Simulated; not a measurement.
# InP: an axial (c/a) deformation path

Aim: for InP, look for other minima along an axial (c/a) path.

Program: an electronic-structure code. Level of theory: DFT PBEsol, scalar-relativistic, plane waves, PAW. These are calculated values, not measurements.

## (1) The structure to begin with

It takes space group P6_3mc (No. 186, hexagonal). The conventional cell has a = 4.168 Å, b = 4.168 Å, c = 6.840 Å, α = 90.00°, β = 90.00°, γ = 120.00°. Around In (site symmetry 3m) lie 4 P at 2.55 to 2.56 Å. P (site symmetry 3m) has 4 In at 2.55 to 2.56 Å as nearest neighbours.

Coordinates:

```xyz
4
Lattice="4.1681 0.0000 0.0000 -2.0841 3.6097 0.0000 0.0000 0.0000 6.8400" Properties=species:S:1:pos:R:3 pbc="T T T"
In    2.0841    1.2032    3.4213
In    0.0000    2.4065    0.0013
P     2.0841    1.2032    5.9837
P     0.0000    2.4065    2.5637
```

It goes back to an entry of the Materials Project, which need not be the stable form.

No relaxation comes first: the listed cell is the starting point.

## (2) The scan: an axial (c/a) deformation path

At fixed volume and fractional coordinates, lengths along (0.000, 0.000, 1.000) are scaled against those across it; ρ is that ratio over its starting value.

## (3) Point ρ = 0.850

Input file input.yaml:

```yaml
crystal:
  lattice:
    - [4.4001376692, 0.0, 0.0]
    - [-2.2000688346, 3.8106310017, 0.0]
    - [0.0, 0.0, 6.1376401438]
  atoms:
    - { symbol: In, position: [0.6666666667, 0.3333333333, 0.50019625] }
    - { symbol: In, position: [0.3333333333, 0.6666666667, 0.00019625] }
    - { symbol: P, position: [0.6666666667, 0.3333333333, 0.87480475] }
    - { symbol: P, position: [0.3333333333, 0.6666666667, 0.37480475] }
basis:
  ecutwfc: 420
kpoints:
  mp_grid: { grid: [12, 12, 6] }
hamiltonian:
  xc: pbesol
scf:
  occupations: { method: gaussian, width: 0.02 }
output:
  forces: true
  stress: true
  eigenvalues: true
```

The run is started by

```sh
$ dft run input.yaml --threads 1 --pin off --max-ram 2560MiB --backend cpu --events-out ev --progress --plain --runs-dir out
```

Log (excerpt; [...] marks lines left out):

```text
Warning: RAYON_NUM_THREADS=1 ignored (pool sized by the plan → 1); use --threads N
[...]
Pseudopotentials: kind: paw
Pseudopotential: In, paw, valence charge 13, recommended cutoff 420 eV (normal), In.paw
Pseudopotential: P, paw, valence charge 5, recommended cutoff 420 eV (normal), P.paw
Functional definition: PBEsol
[...]
Crystal: 4 atoms, lattice volume = 102.912 Å³
Basis set: ecut = 420 eV, 2043 PW (Γ), exchange–correlation on 60×60×90 points (8 copies of the dense FFT grid, shifted against one another)
Bands: 22, of which v1, the nominal top of the filled ones, is band 18 counted from 1 (17 counted from 0)
Symmetry: 12 space group operations
Space group: P63mc (ITA 186), of the structure as read, at distance tolerance 4.7e-5 Å
k-points: 76 of 864 (time reversal used)
[...]
SCF iter   1: F=—  HF=-12530.818298 eV  |F-HF|=—  |Δ(HF+E_count)|=         —  Δρ=4.77e-3  dr2=3.31e-2  ethr=1.77e-3  ⟨swp⟩=8.1  Hψ=9396  notcnv=0
[...]
SCF iter   7: F=-12530.807463 eV  HF=-12530.807463 eV  |F-HF|=7.11e-9  |Δ(HF+E_count)|=   2.23e-7  Δρ=2.02e-6  dr2=5.17e-9  ethr=2.78e-10  ⟨swp⟩=6.7  Hψ=7172  notcnv=0
[...]
SCF converged after 7 iterations
Free energy (F): -12530.807463 eV
[...]
E sigma→0 (E₀):  -12530.807445 eV
Entropy (-TS):   -0.000035 eV (-0.009 meV/atom)
Fermi energy:    6.628250 eV
[...]
--- Forces (eV/Å), atoms counted from 1 ---
  atom   1  In    -0.00000000    -0.00000000    -2.43680179
  atom   2  In    -0.00000000     0.00000000    -2.43680179
  atom   3  P      0.00000000    -0.00000000     2.43680030
  atom   4  P      0.00000000     0.00000000     2.43680030
[...]
--- Stress (GPa, compression-positive) ---
       -6.791054       0.000000       0.000000
        0.000000      -6.791054       0.000000
        0.000000       0.000000      21.203244
  P = ⅓ Tr σ = 2.5404 GPa (25.404 kbar)
--- Band table (eV; the first three rows and the last of 76) ---
  k-point 0: bands = ["-7.8958", "-7.7379", "-7.5414", "-7.5414", "-7.4789", "-7.4789", "-7.4488", "-7.4488", "-7.4165", "-7.4165", "-4.8115", "-2.3694", "0.8321", "5.0005", "5.0005", "6.5329", "6.6186", "6.6186", "6.6280", "7.1706", "9.9368", "9.9368"]
[...]
```

Wall time 5.3 s (1 thread of AMD EPYC 9R45 (Zen 5), shared host); peak memory 0.46 GiB.

## (4) Point ρ = 1.200

Changes to input.yaml since step 3:

```diff
@@ -2,5 +2,5 @@
   lattice:
-    - [4.4001376692, 0.0, 0.0]
-    - [-2.2000688346, 3.8106310017, 0.0]
-    - [0.0, 0.0, 6.1376401438]
+    - [3.9223422971, 0.0, 0.0]
+    - [-1.9611711485, 3.3968480716, 0.0]
+    - [0.0, 0.0, 7.7240125117]
   atoms:
```

The run is started by

```sh
$ dft run input.yaml --threads 1 --pin off --max-ram 2560MiB --backend cpu --events-out ev --progress --plain --runs-dir out
```

Log (excerpt; [...] marks lines left out):

```text
Warning: RAYON_NUM_THREADS=1 ignored (pool sized by the plan → 1); use --threads N
[...]
[... 4 set-up lines as earlier in the session ...]
[...]
Crystal: 4 atoms, lattice volume = 102.912 Å³
Basis set: ecut = 420 eV, 2041 PW (Γ), exchange–correlation on 54×54×108 points (8 copies of the dense FFT grid, shifted against one another)
Bands: 22, of which v1, the nominal top of the filled ones, is band 18 counted from 1 (17 counted from 0)
[... 2 set-up lines as earlier in the session ...]
k-points: 76 of 864 (time reversal used)
[...]
SCF iter   1: F=—  HF=-12530.928077 eV  |F-HF|=—  |Δ(HF+E_count)|=         —  Δρ=4.94e-3  dr2=3.71e-2  ethr=1.77e-3  ⟨swp⟩=7.6  Hψ=9226  notcnv=0
[...]
SCF iter   6: F=-12530.915949 eV  HF=-12530.915949 eV  |F-HF|=8.54e-8  |Δ(HF+E_count)|=   1.93e-6  Δρ=7.22e-6  dr2=6.81e-8  ethr=2.78e-10  ⟨swp⟩=5.1  Hψ=8532  notcnv=0
[...]
SCF converged after 6 iterations
Free energy (F): -12530.915949 eV
[...]
E sigma→0 (E₀):  -12530.915936 eV
Entropy (-TS):   -0.000027 eV (-0.007 meV/atom)
Fermi energy:    6.919895 eV
[...]
--- Forces (eV/Å), atoms counted from 1 ---
  atom   1  In    -0.00000000     0.00000000     0.74637612
  atom   2  In     0.00000000    -0.00000000     0.74637612
  atom   3  P      0.00000000     0.00000000    -0.74639222
  atom   4  P     -0.00000000    -0.00000000    -0.74639222
[...]
--- Stress (GPa, compression-positive) ---
        8.460791      -0.000000       0.000000
       -0.000000       8.460791      -0.000000
        0.000000      -0.000000     -10.045741
  P = ⅓ Tr σ = 2.2919 GPa (22.919 kbar)
--- Band table (eV; the first three rows and the last of 76) ---
[... band rows left out ...]
[...]
```

It took 4.9 s on 1 thread of AMD EPYC 9R45 (Zen 5), shared host; peak memory 0.46 GiB.

## (5) Point ρ = 0.920

Changes to input.yaml since step 4:

```diff
@@ -2,5 +2,5 @@
   lattice:
-    - [3.9223422971, 0.0, 0.0]
-    - [-1.9611711485, 3.3968480716, 0.0]
-    - [0.0, 0.0, 7.7240125117]
+    - [4.2855835281, 0.0, 0.0]
+    - [-2.142791764, 3.7114242054, 0.0]
+    - [0.0, 0.0, 6.4701451371]
   atoms:
```

The run is started by

```sh
$ dft run input.yaml --threads 1 --pin off --max-ram 2560MiB --backend cpu --events-out ev --progress --plain --runs-dir out
```

Log (excerpt; [...] marks lines left out):

```text
Warning: RAYON_NUM_THREADS=1 ignored (pool sized by the plan → 1); use --threads N
[...]
[... 4 set-up lines as earlier in the session ...]
[...]
Crystal: 4 atoms, lattice volume = 102.912 Å³
Basis set: ecut = 420 eV, 1983 PW (Γ), exchange–correlation on 60×60×90 points (8 copies of the dense FFT grid, shifted against one another)
Bands: 22, of which v1, the nominal top of the filled ones, is band 18 counted from 1 (17 counted from 0)
[... 2 set-up lines as earlier in the session ...]
k-points: 76 of 864 (time reversal used)
[...]
SCF iter   1: F=—  HF=-12531.506356 eV  |F-HF|=—  |Δ(HF+E_count)|=         —  Δρ=5.22e-3  dr2=4.44e-2  ethr=1.77e-3  ⟨swp⟩=7.8  Hψ=9281  notcnv=0
[...]
SCF iter   6: F=-12531.491072 eV  HF=-12531.491072 eV  |F-HF|=2.27e-7  |Δ(HF+E_count)|=   5.72e-6  Δρ=9.07e-6  dr2=9.86e-8  ethr=2.78e-10  ⟨swp⟩=5.8  Hψ=8985  notcnv=0
[...]
SCF converged after 6 iterations
Free energy (F): -12531.491072 eV
[...]
E sigma→0 (E₀):  -12531.491072 eV
Fermi energy:    6.893294 eV
[...]
--- Forces (eV/Å), atoms counted from 1 ---
  atom   1  In    -0.00000000    -0.00000000    -0.95926878
  atom   2  In    -0.00000000     0.00000000    -0.95926878
  atom   3  P      0.00000000    -0.00000000     0.95925406
  atom   4  P      0.00000000     0.00000000     0.95925406
[...]
--- Stress (GPa, compression-positive) ---
       -4.298416      -0.000000       0.000000
        0.000000      -4.298416       0.000000
        0.000000       0.000000       8.539430
  P = ⅓ Tr σ = -0.0191 GPa (-0.191 kbar)
--- Band table (eV; the first three rows and the last of 76) ---
[... band rows left out ...]
[...]
```

Run time: 5.2 s. Hardware: 1 thread of AMD EPYC 9R45 (Zen 5), shared host; peak memory 0.44 GiB.

## (6) Point ρ = 1.100

Changes to input.yaml since step 5:

```diff
@@ -2,5 +2,5 @@
   lattice:
-    - [4.2855835281, 0.0, 0.0]
-    - [-2.142791764, 3.7114242054, 0.0]
-    - [0.0, 0.0, 6.4701451371]
+    - [4.0377709411, 0.0, 0.0]
+    - [-2.0188854705, 3.4968122097, 0.0]
+    - [0.0, 0.0, 7.2887087181]
   atoms:
```

The run is started by

```sh
$ dft run input.yaml --threads 1 --pin off --max-ram 2560MiB --backend cpu --events-out ev --progress --plain --runs-dir out
```

Log (excerpt; [...] marks lines left out):

```text
[...]
SCF converged after 7 iterations
Free energy (F): -12531.474340 eV
[...]
E sigma→0 (E₀):  -12531.474340 eV
Fermi energy:    6.892622 eV
[...]
--- Forces (eV/Å), atoms counted from 1 ---
  atom   1  In     0.00000000     0.00000000     0.55370431
  atom   2  In    -0.00000000    -0.00000000     0.55370431
  atom   3  P     -0.00000000     0.00000000    -0.55371623
  atom   4  P      0.00000000    -0.00000000    -0.55371623
[...]
--- Stress (GPa, compression-positive) ---
        3.737605       0.000000      -0.000000
        0.000000       3.737605       0.000000
       -0.000000       0.000000      -7.344765
  P = ⅓ Tr σ = 0.0435 GPa (0.435 kbar)
--- Band table (eV; the first three rows and the last of 76) ---
  k-point 0: bands = ["-7.5854", "-7.5329", "-7.5329", "-7.5184", "-7.5184", "-7.5076", "-7.3832", "-7.3832", "-7.3633", "-7.3633", "-4.8039", "-3.5413", "1.0291", "6.0297", "6.0297", "6.2419", "6.7625", "6.7625", "7.0217", "8.4719", "10.2860", "10.9717"]
[...]
```

Run time: 5.1 s. Hardware: 1 thread of AMD EPYC 9R45 (Zen 5), shared host; peak memory 0.46 GiB.

## (7) Point ρ = 0.960

Changes to input.yaml since step 6:

```diff
@@ -2,5 +2,5 @@
   lattice:
-    - [4.0377709411, 0.0, 0.0]
-    - [-2.0188854705, 3.4968122097, 0.0]
-    - [0.0, 0.0, 7.2887087181]
+    - [4.2252151555, 0.0, 0.0]
+    - [-2.1126075777, 3.6591436612, 0.0]
+    - [0.0, 0.0, 6.6563522006]
   atoms:
```

The run is started by

```sh
$ dft run input.yaml --threads 1 --pin off --max-ram 2560MiB --backend cpu --events-out ev --progress --plain --runs-dir out
```

Log (excerpt; [...] marks lines left out):

```text
Warning: RAYON_NUM_THREADS=1 ignored (pool sized by the plan → 1); use --threads N
[...]
[... 4 set-up lines as earlier in the session ...]
[...]
Crystal: 4 atoms, lattice volume = 102.912 Å³
Basis set: ecut = 420 eV, 1997 PW (Γ), exchange–correlation on 60×60×90 points (8 copies of the dense FFT grid, shifted against one another)
Bands: 22, of which v1, the nominal top of the filled ones, is band 18 counted from 1 (17 counted from 0)
[... 2 set-up lines as earlier in the session ...]
k-points: 76 of 864 (time reversal used)
[...]
SCF iter   1: F=—  HF=-12531.678658 eV  |F-HF|=—  |Δ(HF+E_count)|=         —  Δρ=5.33e-3  dr2=4.88e-2  ethr=1.77e-3  ⟨swp⟩=7.7  Hψ=9309  notcnv=0
[...]
SCF iter   7: F=-12531.660631 eV  HF=-12531.660631 eV  |F-HF|=4.61e-9  |Δ(HF+E_count)|=   3.01e-7  Δρ=2.73e-6  dr2=8.51e-9  ethr=2.78e-10  ⟨swp⟩=6.9  Hψ=7344  notcnv=0
[...]
SCF converged after 7 iterations
Free energy (F): -12531.660631 eV
[...]
E sigma→0 (E₀):  -12531.660631 eV
Fermi energy:    6.941435 eV
[...]
--- Forces (eV/Å), atoms counted from 1 ---
  atom   1  In    -0.00000000     0.00000000    -0.40647589
  atom   2  In     0.00000000    -0.00000000    -0.40647589
  atom   3  P      0.00000000     0.00000000     0.40648113
  atom   4  P      0.00000000    -0.00000000     0.40648113
[...]
--- Stress (GPa, compression-positive) ---
       -2.646083      -0.000000       0.000000
       -0.000000      -2.646083       0.000000
       -0.000000       0.000000       3.264343
  P = ⅓ Tr σ = -0.6759 GPa (-6.759 kbar)
--- Band table (eV; the first three rows and the last of 76) ---
[... band rows left out ...]
[...]
```

It took 5.5 s on 1 thread of AMD EPYC 9R45 (Zen 5), shared host; peak memory 0.46 GiB.

## (8) ρ = 1.050

Changes to input.yaml since step 7:

```diff
@@ -2,5 +2,5 @@
   lattice:
-    - [4.2252151555, 0.0, 0.0]
-    - [-2.1126075777, 3.6591436612, 0.0]
-    - [0.0, 0.0, 6.6563522006]
+    - [4.1008713041, 0.0, 0.0]
+    - [-2.050435652, 3.551458727, 0.0]
+    - [0.0, 0.0, 7.0661307721]
   atoms:
```

The run is started by

```sh
$ dft run input.yaml --threads 1 --pin off --max-ram 2560MiB --backend cpu --events-out ev --progress --plain --runs-dir out
```

Log (excerpt; [...] marks lines left out):

```text
Warning: RAYON_NUM_THREADS=1 ignored (pool sized by the plan → 1); use --threads N
[...]
[... 4 set-up lines as earlier in the session ...]
[...]
Crystal: 4 atoms, lattice volume = 102.912 Å³
Basis set: ecut = 420 eV, 2027 PW (Γ), exchange–correlation on 60×60×96 points (8 copies of the dense FFT grid, shifted against one another)
Bands: 22, of which v1, the nominal top of the filled ones, is band 18 counted from 1 (17 counted from 0)
[... 2 set-up lines as earlier in the session ...]
k-points: 76 of 864 (time reversal used)
[...]
SCF iter   1: F=—  HF=-12531.666211 eV  |F-HF|=—  |Δ(HF+E_count)|=         —  Δρ=5.50e-3  dr2=5.27e-2  ethr=1.77e-3  ⟨swp⟩=7.5  Hψ=9295  notcnv=0
[...]
SCF iter   7: F=-12531.646627 eV  HF=-12531.646627 eV  |F-HF|=6.06e-9  |Δ(HF+E_count)|=   2.54e-7  Δρ=2.94e-6  dr2=9.07e-9  ethr=2.78e-10  ⟨swp⟩=6.8  Hψ=7301  notcnv=0
[...]
SCF converged after 7 iterations
Free energy (F): -12531.646627 eV
[...]
E sigma→0 (E₀):  -12531.646627 eV
Fermi energy:    6.923667 eV
[...]
--- Forces (eV/Å), atoms counted from 1 ---
  atom   1  In     0.00000000     0.00000000     0.33915103
  atom   2  In    -0.00000000    -0.00000000     0.33915103
  atom   3  P      0.00000000     0.00000000    -0.33915963
  atom   4  P      0.00000000    -0.00000000    -0.33915963
[...]
--- Stress (GPa, compression-positive) ---
        1.391813      -0.000000       0.000000
       -0.000000       1.391813      -0.000000
        0.000000      -0.000000      -4.693995
  P = ⅓ Tr σ = -0.6368 GPa (-6.368 kbar)
--- Band table (eV; the first three rows and the last of 76) ---
[... band rows left out ...]
[...]
```

Wall time 5.3 s (1 thread of AMD EPYC 9R45 (Zen 5), shared host); peak memory 0.47 GiB.

## (9) ρ = 0.800

Changes to input.yaml since step 8:

```diff
@@ -2,5 +2,5 @@
   lattice:
-    - [4.1008713041, 0.0, 0.0]
-    - [-2.050435652, 3.551458727, 0.0]
-    - [0.0, 0.0, 7.0661307721]
+    - [4.4899610917, 0.0, 0.0]
+    - [-2.2449805458, 3.8884203674, 0.0]
+    - [0.0, 0.0, 5.8945247545]
   atoms:
```

The run is started by

```sh
$ dft run input.yaml --threads 1 --pin off --max-ram 2560MiB --backend cpu --events-out ev --progress --plain --runs-dir out
```

Log (excerpt; [...] marks lines left out):

```text
[...]
SCF converged after 6 iterations
Free energy (F): -12529.909015 eV
[...]
E sigma→0 (E₀):  -12529.908969 eV
Entropy (-TS):   -0.000091 eV (-0.023 meV/atom)
Fermi energy:    6.618882 eV
[...]
--- Forces (eV/Å), atoms counted from 1 ---
  atom   1  In     0.00000000     0.00000000    -4.06653842
  atom   2  In     0.00000000    -0.00000000    -4.06653842
  atom   3  P     -0.00000000     0.00000000     4.06653524
  atom   4  P      0.00000000    -0.00000000     4.06653524
[...]
--- Stress (GPa, compression-positive) ---
       -8.047923       0.000000       0.000000
        0.000000      -8.047923       0.000000
        0.000000       0.000000      33.461209
  P = ⅓ Tr σ = 5.7885 GPa (57.885 kbar)
--- Band table (eV; the first three rows and the last of 76) ---
  k-point 0: bands = ["-8.1138", "-7.9537", "-7.6366", "-7.6366", "-7.5288", "-7.5288", "-7.5103", "-7.5103", "-7.5079", "-7.5079", "-4.8204", "-2.1320", "0.8675", "4.7627", "4.7627", "6.2409", "6.4208", "6.6241", "6.6241", "7.1040", "9.7786", "9.7786"]
[...]
```

It took 5 s on 1 thread of AMD EPYC 9R45 (Zen 5), shared host; peak memory 0.47 GiB.

## (10) Point ρ = 1.300

Changes to input.yaml since step 9:

```diff
@@ -2,5 +2,5 @@
   lattice:
-    - [4.4899610917, 0.0, 0.0]
-    - [-2.2449805458, 3.8884203674, 0.0]
-    - [0.0, 0.0, 5.8945247545]
+    - [3.8190744305, 0.0, 0.0]
+    - [-1.9095372152, 3.3074154757, 0.0]
+    - [0.0, 0.0, 8.1473750003]
   atoms:
```

The run is started by

```sh
$ dft run input.yaml --threads 1 --pin off --max-ram 2560MiB --backend cpu --events-out ev --progress --plain --runs-dir out
```

Log (excerpt; [...] marks lines left out):

```text
[...]
SCF converged after 6 iterations
Free energy (F): -12530.194766 eV
[...]
E sigma→0 (E₀):  -12530.194668 eV
Entropy (-TS):   -0.000195 eV (-0.049 meV/atom)
Fermi energy:    6.961918 eV
[...]
--- Forces (eV/Å), atoms counted from 1 ---
  atom   1  In     0.00000000     0.00000000     0.83332020
  atom   2  In    -0.00000000    -0.00000000     0.83332020
  atom   3  P      0.00000000     0.00000000    -0.83339226
  atom   4  P     -0.00000000     0.00000000    -0.83339226
[...]
--- Stress (GPa, compression-positive) ---
       12.744508       0.000000       0.000000
        0.000000      12.744508       0.000000
       -0.000000       0.000000     -10.170427
  P = ⅓ Tr σ = 5.1062 GPa (51.062 kbar)
--- Band table (eV; the first three rows and the last of 76) ---
  k-point 0: bands = ["-7.6471", "-7.6358", "-7.6358", "-7.6291", "-7.6291", "-7.6159", "-7.4497", "-7.4497", "-7.4433", "-7.4433", "-4.9446", "-4.2589", "1.1520", "5.0581", "6.4256", "6.7382", "6.7382", "7.1109", "7.1109", "9.7415", "10.5404", "11.8384"]
[...]
```

It took 5.3 s on 1 thread of AMD EPYC 9R45 (Zen 5), shared host; peak memory 0.46 GiB.

## (11) The scan collected

The scan, with free energies counted from the undisturbed cell:

```
    ρ  ΔE (meV/atom)  pressure (GPa)  gap on the mesh (eV)  space group
0.800          450.6             5.8                  0.00       P6_3mc
0.850          226.0             2.5                  0.00       P6_3mc
0.920           55.1             0.0                  0.54       P6_3mc
0.960           12.7            -0.7                  0.61       P6_3mc
1.000            0.0            -0.9                  0.56       P6_3mc
1.050           16.2            -0.6                  0.44       P6_3mc
1.100           59.3             0.0                  0.26       P6_3mc
1.200          198.9             2.3                  0.00       P6_3mc
1.300          379.2             5.1                  0.00       P6_3mc
```

Where the gap reads zero, the mesh chosen for the insulator is on the coarse side.

## (12) Outcome

```
     quantity                        value
highest point  450.6 meV/atom at ρ = 0.800
```

The settings of these runs were drawn from a wide range and may not be converged. The undisturbed cell stays the lowest of the sampled points. No further minimum shows among the sampled points. The gap on the mesh, 0.56 eV at the start, reads zero at ρ = 0.800.
